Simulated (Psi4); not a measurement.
# CH2BCl2F (SMILES FB(Cl)CCl) at DSD-PBEP86/6-31G(d) (density fitting for correlation, spherical functions)

Aim: the energy change on altering one bond length of CH2BCl2F at DSD-PBEP86/6-31G* (density fitting for correlation, spherical functions), from 2 runs. 

Program for the calculation: Psi4 1.11.

1 further run of the same task is left out (set aside as unsound or not needed).

## Step 1: The molecule

CH2BCl2F has 7 atoms, charge 0, and is taken as a singlet. As SMILES, `FB(Cl)CCl`. Geometry: relaxed at PBE0-D4/def2-TZVP. This is one conformer, not always the lowest.

Bond lengths: F1–B2 1.315 Å, B2–Cl3 1.747 Å, B2–C4 1.569 Å, C4–Cl5 1.795 Å, C4–H6 1.089 Å, C4–H7 1.087 Å. Angles: F1–B2–Cl3 118.1°, F1–B2–C4 120.1°, Cl3–B2–C4 121.8°, B2–C4–Cl5 103.6°, B2–C4–H6 113.2°, B2–C4–H7 114.4°, Cl5–C4–H6 107.3°, Cl5–C4–H7 107.4°, H6–C4–H7 110.3°.

## Step 2: A single-point energy at DSD-PBEP86/6-31G(d) (density fitting for correlation, spherical functions)

The input, ch2bcl2f.xyz:

```xyz
7
CH2BCl2F
F      1.449400    -0.768200     1.018700
B      0.354900    -0.746900     0.290100
Cl    -0.248500    -2.263700    -0.333500
C     -0.356700     0.616100    -0.021200
Cl     0.484700     1.203800    -1.493400
H     -0.209600     1.364300     0.756900
H     -1.413000     0.526600    -0.263300
```

The input, job.py:

```python
import psi4

psi4.set_memory(2200000000)
psi4.set_num_threads(1)
psi4.core.set_output_file('ch2bcl2f.out', False)

with open('ch2bcl2f.xyz') as f:
    atoms = ''.join(f.readlines()[2:])
molecule = psi4.geometry('0 1\n' + atoms + 'symmetry c1')

psi4.set_options({
    'puream': True,
    'e_convergence': 1e-09,
    'd_convergence': 1e-08,
    'scf_type': 'pk',
    'dft_radial_points': 99,
    'dft_spherical_points': 590,
    'num_frozen_docc': 13,
})

e, wfn = psi4.energy("dsd-pbep86/6-31G*", return_wfn=True)
print(f'total energy {e:.8f} hartree = {e * 27.211386:.5f} eV')
```

Started as:

```bash
$ python job.py
```

ch2bcl2f.out:

```text
[...]
  Running in c1 symmetry.
[...]
  Nuclear repulsion =  251.699498113820709
[...]
  Multiplicity = 1
[...]
  Nalpha       = 28
  Nbeta        = 28
[...]
    Number of basis functions: 82
[...]
   @RKS iter   1: -1083.07149903512754   -4.31929e-01   4.05321e-03 DIIS/ADIIS
[...]
   @RKS iter  12: -1083.12332273487095   -3.41061e-12   3.70807e-09 DIIS
[...]
    Orbital Energies [Eh]
    ---------------------
    Doubly Occupied:
       1A   -103.677331     2A   -103.675861     3A    -25.771942
       4A    -10.923730     5A    -10.193729     6A    -10.189292
       7A     -7.758871     8A     -7.755885     9A     -7.755660
      10A     -7.754762    11A     -7.750050    12A     -7.749824
      13A     -7.426896    14A     -1.509579    15A     -1.064562
      16A     -1.038120    17A     -0.858473    18A     -0.728042
      19A     -0.649977    20A     -0.630971    21A     -0.610397
      22A     -0.569967    23A     -0.530889    24A     -0.495017
      25A     -0.451593    26A     -0.437762    27A     -0.409431
      28A     -0.398797
[...]
  @RKS Final Energy: -1083.12332273487095
   => Energetics <=
    Nuclear Repulsion Energy =            251.6994981138207095
    One-Electron Energy =               -1996.5355723124919223
    Two-Electron Energy =                 683.6418442234539725
    DFT Exchange-Correlation Energy =     -21.9290927596537664
    Empirical Dispersion Energy =           0.0000000000000000
    VV10 Nonlocal Energy =                  0.0000000000000000
    Total Energy =                      -1083.1233227348709534
[...]
 Multipole Moments:
 ------------------------------------------------------------------------------------
     Multipole            Electronic (a.u.)      Nuclear  (a.u.)        Total (a.u.)
 ------------------------------------------------------------------------------------
 L = 1.  Multiply by 2.5417464519 to convert [e a0] to [Debye]
 Dipole X            :          2.3414587           -2.8937503           -0.5522916
 Dipole Y            :         -3.0775899            3.3574661            0.2798761
 Dipole Z            :          0.3108098            0.2293251            0.5401349
 Magnitude           :                                                    0.8216461
[...]
```

Standard output:

```text
total energy -1083.45309278 hartree = -29482.26032 eV
```

It took 8.4 s on 1 thread of AMD EPYC 9R45 (Zen 5), shared host; peak memory 1 GiB.

## Step 3: The distorted shape at the same level

The input, input.dat:

```
memory 2200 mb

molecule molecule1 {
  0 1
  F      1.766298    -0.741349     1.091332
  B      0.671798    -0.720049     0.362732
  Cl     0.068398    -2.236849    -0.260868
  C     -0.039802     0.642951     0.051432
  Cl     0.801598     1.230651    -1.420768
  H      0.107298     1.391151     0.829532
  H     -1.413000     0.526600    -0.263300
  units angstrom
  symmetry c1
}

set {
  puream               true
  e_convergence        1e-09
  d_convergence        1e-08
  scf_type             pk
  dft_radial_points    99
  dft_spherical_points 590
  num_frozen_docc      13
}

energy('dsd-pbep86/6-31G*')
```

Started as:

```bash
$ psi4 input.dat output.dat -n 1
```

output.dat:

```text
[...]
  Running in c1 symmetry.
[...]
  Nuclear repulsion =  250.303040810500875
[...]
  Multiplicity = 1
[...]
  Nalpha       = 28
  Nbeta        = 28
[...]
    Number of basis functions: 82
[...]
   @RKS iter   1: -1083.02871692240365   -5.44907e-01   3.94122e-03 DIIS/ADIIS
[...]
   @RKS iter  12: -1083.08119514874761   -4.09273e-12   4.65776e-09 DIIS
[...]
    Orbital Energies [Eh]
    ---------------------
    Doubly Occupied:
       1A   -103.679337     2A   -103.676340     3A    -25.774321
       4A    -10.953612     5A    -10.192721     6A    -10.192599
       7A     -7.759204     8A     -7.757876     9A     -7.754661
      10A     -7.753732    11A     -7.753334    12A     -7.753116
      13A     -7.429386    14A     -1.511765    15A     -1.062592
      16A     -1.037434    17A     -0.842781    18A     -0.726317
      19A     -0.645357    20A     -0.633043    21A     -0.611670
      22A     -0.538660    23A     -0.517421    24A     -0.496206
      25A     -0.450516    26A     -0.436190    27A     -0.403478
      28A     -0.396776
[...]
  @RKS Final Energy: -1083.08119514874761
   => Energetics <=
    Nuclear Repulsion Energy =            250.3030408105008746
    One-Electron Energy =               -1993.7315754917372033
    Two-Electron Energy =                 682.2487007481922774
    DFT Exchange-Correlation Energy =     -21.9013612157036697
    Empirical Dispersion Energy =           0.0000000000000000
    VV10 Nonlocal Energy =                  0.0000000000000000
    Total Energy =                      -1083.0811951487476108
[...]
 Multipole Moments:
 ------------------------------------------------------------------------------------
     Multipole            Electronic (a.u.)      Nuclear  (a.u.)        Total (a.u.)
 ------------------------------------------------------------------------------------
 L = 1.  Multiply by 2.5417464519 to convert [e a0] to [Debye]
 Dipole X            :          2.7127184           -3.1960254           -0.4833070
 Dipole Y            :         -3.0348479            3.3318541            0.2970062
 Dipole Z            :          0.3587261            0.1600446            0.5187707
 Magnitude           :                                                    0.7687141
[...]
```

Run time: 8.4 s. Hardware: 1 thread of AMD EPYC 9R45 (Zen 5), shared host; peak memory 1 GiB.

## Step 4: Outcome

Level: DSD-PBEP86/6-31G* (density fitting for correlation, spherical functions), 13 core orbitals frozen.

| quantity | value |
| --- | --- |
| first shape: total energy | -1083.45309 Eh |
| first shape: HOMO energy (SCF part's orbitals) | -10.85 eV |
| first shape: LUMO energy (SCF part's orbitals) | 1.22 eV |
| first shape: HOMO–LUMO gap (SCF part's orbitals) | 12.08 eV |
| distorted shape: total energy | -1083.41470 Eh |
| distorted shape: HOMO energy (SCF part's orbitals) | -10.80 eV |
| distorted shape: LUMO energy (SCF part's orbitals) | 1.20 eV |
| distorted shape: HOMO–LUMO gap (SCF part's orbitals) | 12.00 eV |
| energy change with the C4–H7 bond stretched from 1.087 to 1.414 Å | 1.045 eV |

With the C4–H7 bond stretched from 1.087 to 1.414 Å the energy rises by 1.04 eV (101 kJ/mol). The first shape isn't relaxed at this level, so the change isn't measured from a minimum.
